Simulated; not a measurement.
# LiNbP2: a trial structure relaxed, part 2 of 2

Where does this trial cell of LiNbP2 go when cell and atoms are let free?

DFT PBE, scalar-relativistic, plane waves, PAW. The steps go on from the part before.

### Step 4. Relaxation on the finer mesh

The end of the coarse run is made exact in the group found at a tolerance of 0.06 Å and reduced to its primitive cell.

Input file input.yaml:

```yaml
crystal:
  lattice:
    - [3.5019606222, 0.0, 0.0]
    - [-1.7509803111, 3.0327868618, 0.0]
    - [0.0, 0.0, 12.3919510568]
  atoms:
    - { symbol: Li, position: [0.0, 0.0, 0.0] }
    - { symbol: Li, position: [0.0, 0.0, 0.5] }
    - { symbol: Nb, position: [0.0, 0.0, 0.25] }
    - { symbol: Nb, position: [0.0, 0.0, 0.75] }
    - { symbol: P, position: [0.3333333333, 0.6666666667, 0.8725589243] }
    - { symbol: P, position: [0.6666666667, 0.3333333333, 0.1274410757] }
    - { symbol: P, position: [0.6666666667, 0.3333333333, 0.3725589243] }
    - { symbol: P, position: [0.3333333333, 0.6666666667, 0.6274410757] }
basis:
  ecutwfc: 420
kpoints:
  mp_grid: { grid: [12, 12, 4] }
hamiltonian:
  xc: pbe
scf:
  occupations: { method: gaussian, width: 0.1 }
output:
  forces: true
  stress: true
  eigenvalues: true
  write_density: true
  write_potential: true
  elf: true
  volumetric_format: npy
relax:
  adjacent_minimum: "off"
  f_tol: 0.01
  max_steps: 80
  cell: { stress_tol: 0.05 }
```

Run with:

```console
$ dft run input.yaml --threads 1 --pin off --max-ram 2048MiB --backend cpu --events-out ev --progress --plain --runs-dir out
```

Log (excerpt; [...] marks lines left out):

```text
Warning: RAYON_NUM_THREADS=1 ignored (pool sized by the plan → 1); use --threads N
[...]
Pseudopotentials: kind: paw
Pseudopotential: Li, paw, valence charge 3, recommended cutoff 420 eV (normal), Li.paw
Pseudopotential: Nb, paw, valence charge 13, recommended cutoff 420 eV (normal), Nb.paw
Pseudopotential: P, paw, valence charge 5, recommended cutoff 420 eV (normal), P.paw
Functional definition: PBE
[...]
Crystal: 8 atoms, lattice volume = 131.611 Å³
Basis set: ecut = 420 eV, 2555 PW (Γ), exchange–correlation on 48×48×180 points (8 copies of the dense FFT grid, shifted against one another)
Bands: 34, of which v1, the nominal top of the filled ones, is band 26 counted from 1 (25 counted from 0)
Symmetry: 24 space group operations
Space group: P63/mmc (ITA 194), of the structure as read, at distance tolerance 5.1e-5 Å
k-points: 57 of 576
[...]
  cell:  # Å, volume = 131.1503 Å³
    - [3.5075762763745866, 0.0, 5.524710891814511e-36]
    - [-1.7537881381872933, 3.037650161052019, -3.281110741454717e-34]
    - [1.9549605024458013e-35, -1.3293731416631446e-33, 12.309047242006898]
  atoms:
    - { symbol: Li, position: [1.3299340786918896e-33, 1.1774632599973295e-34, 4.374622557480793e-21] }
    - { symbol: Li, position: [1.3233318423461262e-33, 1.3891420483114566e-34, 0.5] }
    - { symbol: Nb, position: [2.984622650881173e-33, 2.6525998160614027e-33, 0.25] }
    - { symbol: Nb, position: [-4.520635307409621e-34, -1.5809759502211354e-33, 0.7500000000000001] }
    - { symbol: P, position: [0.33333333333333337, 0.6666666666666669, 0.8729108835411435] }
    - { symbol: P, position: [0.6666666666666667, 0.33333333333333337, 0.12708911645885637] }
    - { symbol: P, position: [0.6666666666666667, 0.33333333333333337, 0.3729108835411436] }
    - { symbol: P, position: [0.33333333333333337, 0.6666666666666669, 0.6270891164588563] }
```

Wall time 71 s (1 thread of Intel Xeon Platinum 8488C (Sapphire Rapids), shared host); peak memory 0.59 GiB.

Relaxation path:

| step | E - E(step 1) (eV/cell) | largest force component (eV/Å) | pressure (GPa) | volume (Å³) |
| --- | --- | --- | --- | --- |
| 1 | 0.0000 | 0.0033 | -0.14 | 131.61 |
| 2 | -0.0013 | 0.0080 | -0.09 | 131.41 |
| 3 | -0.0015 | 0.0048 | 0.03 | 131.15 |
| 4 | -0.0015 | 0.0048 | 0.03 | 131.15 |

Step 1 is the start. Step 4 repeats the geometry before it on a plane-wave basis chosen anew for that cell, so its energy need not be comparable with the rows above.

|  | before | after | change |
| --- | --- | --- | --- |
| a (Å) | 3.502 | 3.508 | +0.2 % |
| b (Å) | 3.502 | 3.508 | +0.2 % |
| c (Å) | 12.392 | 12.309 | -0.7 % |
| volume (Å³/atom) | 16.45 | 16.39 | -0.4 % |
| shortest distance (Å) | 2.529 | 2.528 | 0.0 % |
| space group (0.01 Å) | P6_3/mmc | P6_3/mmc | same |

The run keeps the 24 symmetry operations of the start, so it could not have lowered the symmetry.

Density in a lattice plane of the grid's cell (edges 3.51 and 12.31 Å, at 0.000 of the third edge), which holds Li and Nb.

Ten even steps from '0' (0.07 e/Å³) to '9' (9.46 e/Å³):
```
000000
000000
000000
310001
430003
310001
000000
000000
000000
900000
000000
000000
000000
310001
430003
310001
000000
000000
000000
900000
```
Columns run along the first of these edges and rows up along the second, over one cell in 6 and 20 even steps from the bottom left corner. Atoms in the plane (fractional): Li at (0.00, 0.00), Li at (0.00, 0.50), Nb at (0.00, 0.25), Nb at (1.00, 0.75).

ELF in the same plane.

Values, 12 rows by 6 columns:
```
0.11 0.30 0.65 0.70 0.65 0.30
0.20 0.20 0.61 0.73 0.61 0.20
0.10 0.77 0.13 0.34 0.13 0.77
0.20 0.20 0.61 0.73 0.61 0.20
0.11 0.30 0.65 0.70 0.65 0.30
0.98 0.22 0.11 0.19 0.11 0.22
0.11 0.30 0.65 0.70 0.65 0.30
0.20 0.20 0.61 0.73 0.61 0.20
0.10 0.77 0.13 0.34 0.13 0.77
0.20 0.20 0.61 0.73 0.61 0.20
0.11 0.30 0.65 0.70 0.65 0.30
0.98 0.22 0.11 0.19 0.11 0.22
```
Columns run along the first of these edges and rows up along the second, over one cell in 6 and 12 even steps from the bottom left corner. Atoms in the plane (fractional): Li at (0.00, 0.00), Li at (0.00, 0.50), Nb at (0.00, 0.25), Nb at (1.00, 0.75).

Both are smooth fields of the valence electrons: close to the nuclei they are not physical.

Outside the cores ELF peaks at 0.88 beside P, off the lines to its neighbours, 0.8 Å from P; 0.87 on the P–Nb line, 0.9 Å from P.

### Step 5. What came out

What follows sums up all 2 parts. Changes of volume or cell count from the first structure of part 1.

| quantity | value |
| --- | --- |
| symmetry at the end (tolerance 0.05 Å) | space group P6_3/mmc (No. 194) |
| conventional cell | a = 3.508 Å, b = 3.508 Å, c = 12.309 Å, α = 90.00°, β = 90.00°, γ = 120.00° |
| volume | 16.39 Å³/atom |
| energy over the elements, black P | -0.60 eV/atom |
| gap on the mesh | none (metal) |

In words: The space group P6_3/mmc (No. 194) is kept, and the volume per atom grows by 5.5 % from the first guess. A negative formation energy is needed for stability but isn't enough; other structures and compounds were not set against it here. No finished test with a distortion of lower symmetry is shown, so the end may be a saddle point.
